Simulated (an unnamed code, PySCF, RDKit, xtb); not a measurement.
**Solving CI4, step by step**

Only the formula CI4 is given. Aim: find the structure of lowest free energy at 600 K, then its properties.

Plan: many cheap relaxations first (GFN2-xTB), then density-functional screening, relaxation at B3LYP-D3(BJ)/def2-SVP, vibrations and a final energy. The numbers are computed, not measured.

3 further runs of the same task are left out: 3 set aside as unsound or not needed.

## Step 1: Drawing up candidates

All bonding patterns within simple valence rules are listed by program: one Lewis structure each, at most two rings and one unusual centre or charged pair. O–O, O–halogen and N–halogen bonds and N–N–N chains are not drawn. That gives 1 candidate.

| label | SMILES | spin |
| --- | --- | --- |
| c838 | IC(I)(I)I | singlet |

Candidates are built by distance geometry, with a force field where one applies, in up to four conformers (letters a to d). 6 starts with atoms placed at random are added, to find patterns that the rules miss.

## Step 2: Cheap relaxation of all starts

All 7 starts are relaxed the same way. One of them, c039 (atoms placed at random), in full:

File start.xyz:

```xyz
5
c039
C      0.672790     1.464150    -0.766500
I      1.347190    -0.752890     1.229430
I     -1.638630    -0.560760     1.115620
I     -1.470130     1.234680    -0.608760
I      1.461570    -0.743620    -1.136690
```

On the command line:

```console
$ xtb start.xyz --gfn 2 --opt
```

What it wrote, cut to the lines that bear on the results:

```text
* xtb version 6.7.1
[...]
          :  # basis functions                  44          :
[...]
          :  # electrons                        32          :
[...]
          :  Hamiltonian                  GFN2-xTB          :
[...]
          :  net charge                          0          :
          :  unpaired electrons                  0          :
[...]
   *** convergence criteria satisfied after 22 iterations ***
[...]
   *** GEOMETRY OPTIMIZATION CONVERGED AFTER 15 ITERATIONS ***
[...]
   *** convergence criteria satisfied after 3 iterations ***
[...]
         ::                     SUMMARY                     ::
         :::::::::::::::::::::::::::::::::::::::::::::::::::::
         :: total energy             -17.257187518701 Eh    ::
         :: gradient norm              0.000309398221 Eh/a0 ::
         :: HOMO-LUMO gap              1.099529856456 eV    ::
         ::.................................................::
         :: SCC energy               -17.282372846612 Eh    ::
         :: -> isotropic ES           -0.003962476949 Eh    ::
         :: -> anisotropic ES          0.003536279391 Eh    ::
         :: -> anisotropic XC         -0.003681324136 Eh    ::
         :: -> dispersion             -0.008705247628 Eh    ::
         :: repulsion energy           0.025185327911 Eh    ::
         :: add. restraining           0.000000000000 Eh    ::
         :: total charge               0.000000000000 e     ::
         :::::::::::::::::::::::::::::::::::::::::::::::::::::
[...]
        16        2.0000           -0.4035100             -10.9801 (HOMO)
        17                         -0.3631030              -9.8805 (LUMO)
[...]
     #   Z          covCN         q      C6AA      α(0)
     1   6 C        1.921    -0.140    35.037     9.559
     2  53 I        0.962    -0.049   375.468    33.450
     3  53 I        0.958    -0.077   377.577    33.544
     4  53 I        2.470     0.127   362.755    32.878
     5  53 I        2.474     0.138   361.973    32.843
[...]
     #   Z sym  total        # sym  WBO       # sym  WBO       # sym  WBO
 ---------------------------------------------------------------------------
     1   6 C    3.140 --     4 I    1.374     5 I    1.358     3 I    0.224
                             2 I    0.184
     2  53 I    1.203 --     5 I    0.843     1 C    0.184     3 I    0.105
     3  53 I    1.181 --     4 I    0.789     1 C    0.224     2 I    0.105
     4  53 I    2.332 --     1 C    1.374     3 I    0.789
     5  53 I    2.360 --     1 C    1.358     2 I    0.843
 ---------------------------------------------------------------------------
[...]
molecular dipole:
                 x           y           z       tot (Debye)
 q only:        0.106      -0.025      -0.658
   full:        0.041       0.333      -1.910       4.930
molecular quadrupole (traceless):
[...]
          | TOTAL ENERGY              -17.257187518701 Eh   |
          | GRADIENT NORM               0.000309398221 Eh/α |
          | HOMO-LUMO GAP               1.099529856456 eV   |
           -------------------------------------------------
[...]
```

## Step 3: What the search left

7 of the 7 relaxations converged. 

| label | start | SMILES after | spin | energy (kcal/mol) | note |
| --- | --- | --- | --- | --- | --- |
| c838a | drawn | IC(I)(I)I | singlet | 0.0 |  |
| c974 | random | [I][I][C]([I])[I] ‡ | singlet | 13.7 |  |
| c077 | random | II.I[C]I | singlet | 22.0 | fell apart |
| c243 | random | II.I[C]I | singlet | 22.0 | fell apart |
| c118 | random | II.I[C]I | singlet | 22.0 | fell apart |
| c587 | random | [I][I][C][I][I] ‡ | singlet | 48.4 |  |
| c039 | random | [I][I][C][I][I] ‡ | singlet | 48.4 |  |

‡ marks the bonded skeleton alone, with all bonds drawn single: no Lewis structure was assigned that passes a check against the bond lengths.

## Step 4: Second filter: single points

A choice of the minima (the low ones first, few conformers of a pattern, up to a cap) and the lowest that fell apart get a single point at r2SCAN-D4/def2-SVP on the tight-binding geometry, and one at HF/STO-3G for comparison. The lowest singlets are also tried as triplets at the same geometry (label ending in t). The first, c838a:

File input.yaml:

```yaml
crystal:
  periodic: [false, false, false]
  atoms:
    - {symbol: C, position_ang: [-0.617909, -0.485868, -3.487980]}
    - {symbol: I, position_ang: [-2.717992, -0.339462, -2.961486]}
    - {symbol: I, position_ang: [-0.382860, -1.836587, -5.170096]}
    - {symbol: I, position_ang: [0.126424, 1.478765, -4.030351]}
    - {symbol: I, position_ang: [0.503160, -1.237915, -1.788896]}
basis:
  gaussian:
    orbitals: def2-SVP
hamiltonian:
  xc: r2scan
  dispersion: d4
scf:
  lower_state_search: "off"
```

On the command line:

```console
$ dft run input.yaml --threads 2 --pin off --max-ram 4350MiB --events-out events.jsonl --progress --plain --runs-dir runs
```

What it wrote, cut to the lines that bear on the results:

```text
Warning: RAYON_NUM_THREADS=2 ignored (pool sized by the plan → 2); use --threads N
Functional definition: r2SCAN
  name "r2SCAN"
[...]
1422 factors; their error is unknown
[...]
mean field -33450.28715974 eV, -1229.2753797015 hartree, gradient 6.6e-6 eV, S^2 0.000000; 0 other end points of the search recorded, 0 dependent functions left out
reference -33450.28716825 eV, -1229.2753800143 hartree; 53, 53 occupied and 65, 65 virtual orbitals, 1422 factors
Total energy: -33450.36224878 eV, -1229.2781391727 hartree
Checks for a lower state left out: stability, starts, cluster_reference, orbital_swaps, neighbouring_geometries, increment
```

It took 5.7 s on 2 threads of Intel Xeon at 2.50GHz (Skylake/Cascade Lake), shared host.

Relative energies in kcal/mol, each column from its lowest structure that stays in one piece:

| label | SMILES | spin | GFN2-xTB | HF/STO-3G | r2SCAN-D4/def2-SVP |
| --- | --- | --- | --- | --- | --- |
| c838a | IC(I)(I)I | singlet | 0.0 | 0.0 | 0.0 |
| c974 | [I][I][C]([I])[I] ‡ | singlet | 13.7 | 75.6 | 19.2 |
| c974t | [I][I][C]([I])[I] ‡ | triplet | – | – | 39.7 |
| c077 | II.I[C]I | singlet | 22.0 | 56.4 | 46.5 |
| c838at | IC(I)(I)I | triplet | – | – | 48.3 |
| c587 | [I][I][C][I][I] ‡ | singlet | 48.4 | 165.6 | 76.0 |
| c039 | [I][I][C][I][I] ‡ | singlet | 48.4 | 164.5 | 76.5 |
| c587t | [I][I][C][I][I] ‡ | triplet | – | – | 83.9 |

‡ marks the bonded skeleton alone, with all bonds drawn single: no Lewis structure was assigned that passes a check against the bond lengths.

## Step 5: Third filter: density-functional geometries

3 candidates are relaxed at B3LYP-D3(BJ)/def2-SVP (chosen among the lowest in one piece, with other spins of them); 1 did not finish. The first, c838a:

Edit input.yaml of step 4 so:

```diff
@@ -11,6 +11,11 @@
     orbitals: def2-SVP
+magnetization:
+  spin_polarized: false
+  initial_magnetization: 0
 hamiltonian:
-  xc: r2scan
-  dispersion: d4
+  xc: {name: B3LYP}
+  dispersion: d3bj
 scf:
   lower_state_search: "off"
+relax:
+  f_tol: 0.003
```

On the command line:

```console
$ dft run input.yaml --threads 2 --pin off --max-ram 4350MiB --events-out events.jsonl --progress --plain --runs-dir runs
```

What it wrote, cut to the lines that bear on the results:

```text
Warning: RAYON_NUM_THREADS=2 ignored (pool sized by the plan → 2); use --threads N
[...]
Functional definition: B3LYP
  name "B3LYP"
[...]
1661 factors; integrals over basis functions are off by at most 3.5e-4 eV
[...]
mean field -33448.24684845 eV, -1229.2003996445 hartree, gradient 5.1e-6 eV, S^2 0.000000; 0 other end points of the search recorded, 0 dependent functions left out
[...]
reference -33448.24710251 eV, -1229.2004089811 hartree; 53, 53 occupied and 65, 65 virtual orbitals, 1661 factors
relax step   1: F+E_penalty+E_count = -33448.98467188 eV  Δ(F+E_penalty+E_count) = +0.000e0 eV  max|allowed force component| = 3.478e-1 eV/Å  Δτ_max = 0.0000 Å  (13 SCF iters, accepted)
[...]
relax step   3: F+E_penalty+E_count = -33448.99990130 eV  Δ(F+E_penalty+E_count) = -5.690e-3 eV  max|allowed force component| = 2.020e-2 eV/Å  Δτ_max = 0.0213 Å  (20 SCF iters, accepted)
[...]
relax step   4: F+E_penalty+E_count = -33449.00006994 eV  Δ(F+E_penalty+E_count) = -1.686e-4 eV  max|allowed force component| = 3.602e-4 eV/Å  Δτ_max = 0.0038 Å  (14 SCF iters, accepted)
Total energy: -33449.00032504 eV, -1229.2280893984 hartree
Atom 0 at    -0.617837    -0.484264    -3.487769 Å, force     0.000009     0.000303     0.000045 eV/Å
Atom 1 at    -2.739385    -0.339502    -2.956670 Å, force    -0.000101    -0.000293    -0.000128 eV/Å
Atom 2 at    -0.381063    -1.850479    -5.185243 Å, force    -0.000131    -0.000067     0.000360 eV/Å
Atom 3 at     0.134877     1.499777    -4.036372 Å, force     0.000209     0.000266    -0.000090 eV/Å
Atom 4 at     0.514230    -1.246598    -1.772755 Å, force     0.000014    -0.000209    -0.000187 eV/Å
Dipole moment:    -0.000000    -0.000002    -0.000000 e Å
Checks for a lower state left out: stability, starts, cluster_reference, orbital_swaps, neighbouring_geometries, increment
```

Run time: 54 s. Hardware: 2 threads of Intel Xeon at 2.50GHz (Skylake/Cascade Lake), shared host.

Energy change by step (eV): 0.0000, -0.0095, -0.0152, -0.0154.

After the run. Bond lengths: C1–I2 2.192 Å, C1–I3 2.192 Å, C1–I4 2.192 Å, C1–I5 2.192 Å. Angles: I2–C1–I3 109.5°, I2–C1–I4 109.5°, I2–C1–I5 109.5°, I3–C1–I4 109.5°, I3–C1–I5 109.5°, I4–C1–I5 109.5°.

## Step 6: The relaxed candidates

| label | spin | r2SCAN-D4/def2-SVP (kcal/mol) | B3LYP-D3(BJ)/def2-SVP, relaxed (kcal/mol) | time |
| --- | --- | --- | --- | --- |
| c838a | singlet | 0.0 | 0.0 | 54 s |
| c974 | singlet | 19.2 | 22.7 | 2.2 min |

c838a: Bond lengths: C1–I2 2.192 Å, C1–I3 2.192 Å, C1–I4 2.192 Å, C1–I5 2.192 Å. Angles: I2–C1–I3 109.5°, I2–C1–I4 109.5°, I2–C1–I5 109.5°, I3–C1–I4 109.5°, I3–C1–I5 109.5°, I4–C1–I5 109.5°.

c974: Bond lengths: C1–I3 2.102 Å, C1–I4 2.102 Å, C1–I5 2.114 Å, I2–I5 2.981 Å. Angles: I3–C1–I4 116.2°, I3–C1–I5 119.9°, I4–C1–I5 119.9°, C1–I5–I2 151.7°.

## Step 7: Are they minima? Harmonic frequencies

The lowest few in one piece go on as finalists. Harmonic vibrations at B3LYP-D3(BJ)/def2-SVP test each finalist and give the zero-point energy and the thermal terms. The first, c838a:

File input.yaml:

```yaml
crystal:
  periodic: [false, false, false]
  atoms:
    - {symbol: C, position_ang: [-0.617837, -0.484264, -3.487769]}
    - {symbol: I, position_ang: [-2.739385, -0.339502, -2.956670]}
    - {symbol: I, position_ang: [-0.381063, -1.850479, -5.185243]}
    - {symbol: I, position_ang: [0.134877, 1.499777, -4.036372]}
    - {symbol: I, position_ang: [0.514230, -1.246598, -1.772755]}
basis:
  gaussian:
    orbitals: def2-SVP
hamiltonian:
  xc: {name: B3LYP}
  dispersion: d3bj
scf:
  lower_state_search: "off"
phonons: {}
```

On the command line:

```console
$ dft run input.yaml --threads 2 --pin off --max-ram 4350MiB --events-out events.jsonl --progress --plain --runs-dir runs
```

What it wrote, cut to the lines that bear on the results:

```text
Warning: RAYON_NUM_THREADS=2 ignored (pool sized by the plan → 2); use --threads N
Functional definition: B3LYP
  name "B3LYP"
[...]
1667 factors; integrals over basis functions are off by at most 3.5e-4 eV
[...]
mean field -33448.26994616 eV, -1229.2012484696 hartree, gradient 4.6e-6 eV, S^2 0.000000; 0 other end points of the search recorded, 0 dependent functions left out
[...]
reference -33448.27020126 eV, -1229.2012578445 hartree; 53, 53 occupied and 65, 65 virtual orbitals, 1667 factors
[...]
1667 factors; integrals over basis functions are off by at most 3.5e-4 eV
mean field -33448.26990607 eV, -1229.2012469963 hartree, gradient 2.0e-6 eV, S^2 0.000000; 0 other end points of the search recorded, 0 dependent functions left out
[...]
reference -33448.27016117 eV, -1229.2012563711 hartree; 53, 53 occupied and 65, 65 virtual orbitals, 1667 factors
[...]
mean field -33448.26974758 eV, -1229.2012411719 hartree, gradient 1.6e-6 eV, S^2 0.000000; 0 other end points of the search recorded, 0 dependent functions left out
[...]
reference -33448.27000266 eV, -1229.2012505459 hartree; 53, 53 occupied and 65, 65 virtual orbitals, 1667 factors
Total energy: -33449.00033076 eV, -1229.2280896086 hartree
Atom 0 at    -0.617837    -0.484264    -3.487769 Å, force     0.000012     0.000301     0.000039 eV/Å
Atom 1 at    -2.739385    -0.339502    -2.956670 Å, force    -0.000106    -0.000293    -0.000127 eV/Å
Atom 2 at    -0.381063    -1.850479    -5.185243 Å, force    -0.000132    -0.000065     0.000363 eV/Å
Atom 3 at     0.134877     1.499777    -4.036372 Å, force     0.000210     0.000267    -0.000090 eV/Å
Atom 4 at     0.514230    -1.246598    -1.772755 Å, force     0.000016    -0.000210    -0.000184 eV/Å
Dipole moment:    -0.000000    -0.000002     0.000000 e Å
Vibrations: 83.65 83.66 124.03 124.03 124.04 182.87 550.49 550.49 550.49 cm⁻¹, zero-point energy 0.147154 eV
Checks for a lower state left out: stability, starts, cluster_reference, orbital_swaps, neighbouring_geometries, increment
```

It took 5.9 min on 2 threads of Intel Xeon at 2.50GHz (Skylake/Cascade Lake), shared host.

## Step 8: Thermal terms of the finalists

At 600 K and 1 atm, ideal gas, rigid rotor and harmonic oscillator:

| label | SMILES | spin | point group | lowest mode (cm⁻¹) | zero-point (kcal/mol) | G − E (kcal/mol) |
| --- | --- | --- | --- | --- | --- | --- |
| c838a | IC(I)(I)I | singlet | Td | 84 | 3.4 | -50.4 |
| c974 | [I][I][C]([I])[I] ‡ | singlet | Cs | 21 | 3.1 | -57.2 |

‡ marks the bonded skeleton alone, with all bonds drawn single: no Lewis structure was assigned that passes a check against the bond lengths.

## Step 9: Energies at the top level

Each finalist gets a single point at CCSD(T)/def2-SVP + MP2/def2-TZVPP - MP2/def2-SVP.

c838a, CCSD(T)/def2-SVP:

Edit input.yaml of step 7 so:

```diff
@@ -11,7 +11,4 @@
     orbitals: def2-SVP
-hamiltonian:
-  xc: {name: B3LYP}
-  dispersion: d3bj
-scf:
-  lower_state_search: "off"
-phonons: {}
+correlation:
+  method: ccsd_t
+  frozen_orbitals: {I: 4, C: 1}
```

On the command line:

```console
$ dft run input.yaml --threads 2 --pin off --max-ram 4350MiB --events-out events.jsonl --progress --plain --runs-dir runs
```

What it wrote, cut to the lines that bear on the results:

```text
Warning: RAYON_NUM_THREADS=2 ignored (pool sized by the plan → 2); use --threads N
Functional definition: HF
  name "HF"
[...]
1492 factors; integrals over basis functions are off by at most 3.9e-4 eV
[...]
mean field -33316.88073682 eV, -1224.3727840852 hartree, gradient 9.9e-7 eV, S^2 0.000000; 0 other end points of the search recorded, 0 dependent functions left out
17 core orbitals not correlated: weight in the atoms' cores, before any rotation towards them, 1.000 or more for the frozen orbitals, at most 0.000 for the correlated occupied ones
reference -33316.88073682 eV, -1224.3727840852 hartree; 36, 36 occupied and 65, 65 virtual orbitals, 1492 factors
second order -17.22902704 eV of doubles, -0.00000000 eV of singles
cycle   1  -17.02270380 eV  change    2.1e-1 eV  update   1.3e-1
[...]
cycle   8  -17.68896459 eV  change   -5.8e-5 eV  update   8.3e-5
perturbative correction -0.64601876 eV, -0.0237407515 hartree
Total energy: -33335.21572017 eV, -1225.0465822955 hartree
```

It took 74 s on 2 threads of Intel Xeon at 2.50GHz (Skylake/Cascade Lake), shared host; peak memory 0.88 GiB.

## Step 10: c838a at MP2/def2-TZVPP

Edit input.yaml of step 9 so:

```diff
@@ -1 +1,3 @@
+basis:
+  gaussian: {orbitals: def2-TZVPP}
 crystal:
@@ -8,7 +10,2 @@
     - {symbol: I, position_ang: [0.514230, -1.246598, -1.772755]}
-basis:
-  gaussian:
-    orbitals: def2-SVP
-correlation:
-  method: ccsd_t
-  frozen_orbitals: {I: 4, C: 1}
+correlation: {method: mp2, frozen_orbitals: {I: 4, C: 1}}
```

On the command line:

```console
$ dft run input.yaml --threads 2 --pin off --max-ram 4350MiB --events-out events.jsonl --progress --plain --runs-dir runs
```

What it wrote:

```text
Warning: RAYON_NUM_THREADS=2 ignored (pool sized by the plan → 2); use --threads N
Functional definition: HF
  name "HF"
  exchange = exact_x
  correlation = 0
2126 factors; integrals over basis functions are off by at most 7.7e-4 eV
mean field evaluation 1: about -33315.8313 eV, gradient 3.2e1 eV
mean field evaluation 2: about -33315.9242 eV, gradient 3.2e1 eV
mean field evaluation 4: about -33319.1706 eV, gradient 5.3e0 eV
mean field evaluation 8: about -33319.2928 eV, gradient 4.5e-1 eV
mean field -33319.29416534 eV, -1224.4614759476 hartree, gradient 2.5e-6 eV, S^2 0.000000; 0 other end points of the search recorded, 0 dependent functions left out
17 core orbitals not correlated: weight in the atoms' cores, before any rotation towards them, 1.000 or more for the frozen orbitals, at most 0.000 for the correlated occupied ones
reference -33319.29416534 eV, -1224.4614759476 hartree; 36, 36 occupied and 178, 178 virtual orbitals, 2126 factors
second order -59.25340314 eV of doubles, -0.00000000 eV of singles
Total energy: -33378.54756849 eV, -1226.6389983497 hartree
```

Wall time 24 s (2 threads of Intel Xeon at 2.50GHz (Skylake/Cascade Lake), shared host); peak memory 0.86 GiB.

## Step 11: c974 at CCSD(T)/def2-SVP

File input.yaml:

```yaml
crystal:
  periodic: [false, false, false]
  atoms:
    - {symbol: C, position_ang: [0.990841, 0.240755, 0.949123]}
    - {symbol: I, position_ang: [-1.625217, -1.938442, -2.637609]}
    - {symbol: I, position_ang: [0.061972, 0.288794, 2.833814]}
    - {symbol: I, position_ang: [2.019426, 1.982055, 0.377301]}
    - {symbol: I, position_ang: [0.310016, -1.111794, -0.525799]}
basis:
  gaussian:
    orbitals: def2-SVP
correlation:
  method: ccsd_t
  frozen_orbitals: {I: 4, C: 1}
```

On the command line:

```console
$ dft run input.yaml --threads 2 --pin off --max-ram 4350MiB --events-out events.jsonl --progress --plain --runs-dir runs
```

What it wrote, cut to the lines that bear on the results:

```text
Warning: RAYON_NUM_THREADS=2 ignored (pool sized by the plan → 2); use --threads N
Functional definition: HF
  name "HF"
[...]
1490 factors; integrals over basis functions are off by at most 3.9e-4 eV
[...]
mean field -33315.07131398 eV, -1224.3062890224 hartree, gradient 2.3e-6 eV, S^2 0.000000; 4 other end points of the search recorded, 0 dependent functions left out; unrestricted orbitals would lower it
unrestricted determinant -33316.13938362 eV, -1224.3455398576 hartree, S^2 0.9805
17 core orbitals not correlated: weight in the atoms' cores, before any rotation towards them, 1.000 or more for the frozen orbitals, at most 0.000 for the correlated occupied ones
reference -33315.07131398 eV, -1224.3062890224 hartree; 36, 36 occupied and 65, 65 virtual orbitals, 1490 factors
second order -17.58108639 eV of doubles, -0.00000000 eV of singles
cycle   1  -17.05491223 eV  change    5.3e-1 eV  update   2.1e-1
[...]
cycle  15  -17.99043772 eV  change   -6.4e-5 eV  update   5.1e-5
perturbative correction -0.89429997 eV, -0.0328649178 hartree
Total energy: -33333.95605167 eV, -1225.0002903319 hartree
```

Wall time 1.7 min (2 threads of Intel Xeon at 2.50GHz (Skylake/Cascade Lake), shared host); peak memory 0.87 GiB.

For c974 the log finds that unrestricted Hartree-Fock orbitals lie lower, a sign to watch the closed-shell reference there.

## Step 12: Putting it together

Energies in kcal/mol from c838a; G adds the thermal terms to the CCSD(T)/def2-SVP + MP2/def2-TZVPP - MP2/def2-SVP energy. The columns left of the relaxed level are at the tight-binding geometries.

| label | SMILES | spin | GFN2-xTB | HF/STO-3G | r2SCAN-D4/def2-SVP | B3LYP-D3(BJ)/def2-SVP | HF/def2-SVP | MP2/def2-SVP | CCSD(T)/def2-SVP + MP2/def2-TZVPP - MP2/def2-SVP | G | share at equilibrium | T1 |
| --- | --- | --- | --- | --- | --- | --- | --- | --- | --- | --- | --- | --- |
| c838a | IC(I)(I)I | singlet | 0.0 | 0.0 | 0.0 | 0.0 | 0.0 | 0.0 | 0.0 | 0.0 | 100.0 % | 0.008 |
| c974 | [I][I][C]([I])[I] ‡ | singlet | 13.7 | 75.6 | 19.2 | 22.7 | 41.7 | 33.6 | 28.9 | 22.1 | < 0.1 % | 0.023 |

‡ marks the bonded skeleton alone, with all bonds drawn single: no Lewis structure was assigned that passes a check against the bond lengths.

Lowest found: c838a, `IC(I)(I)I`, a singlet of point group Td. Bond lengths: C1–I2 2.192 Å, C1–I3 2.192 Å, C1–I4 2.192 Å, C1–I5 2.192 Å. Angles: I2–C1–I3 109.5°, I2–C1–I4 109.5°, I2–C1–I5 109.5°, I3–C1–I4 109.5°, I3–C1–I5 109.5°, I4–C1–I5 109.5°.

```xyz
5

C    -0.6178   -0.4843   -3.4878
I    -2.7394   -0.3395   -2.9567
I    -0.3811   -1.8505   -5.1852
I     0.1349    1.4998   -4.0364
I     0.5142   -1.2466   -1.7728
```

(Continued in part 2 of 2.)
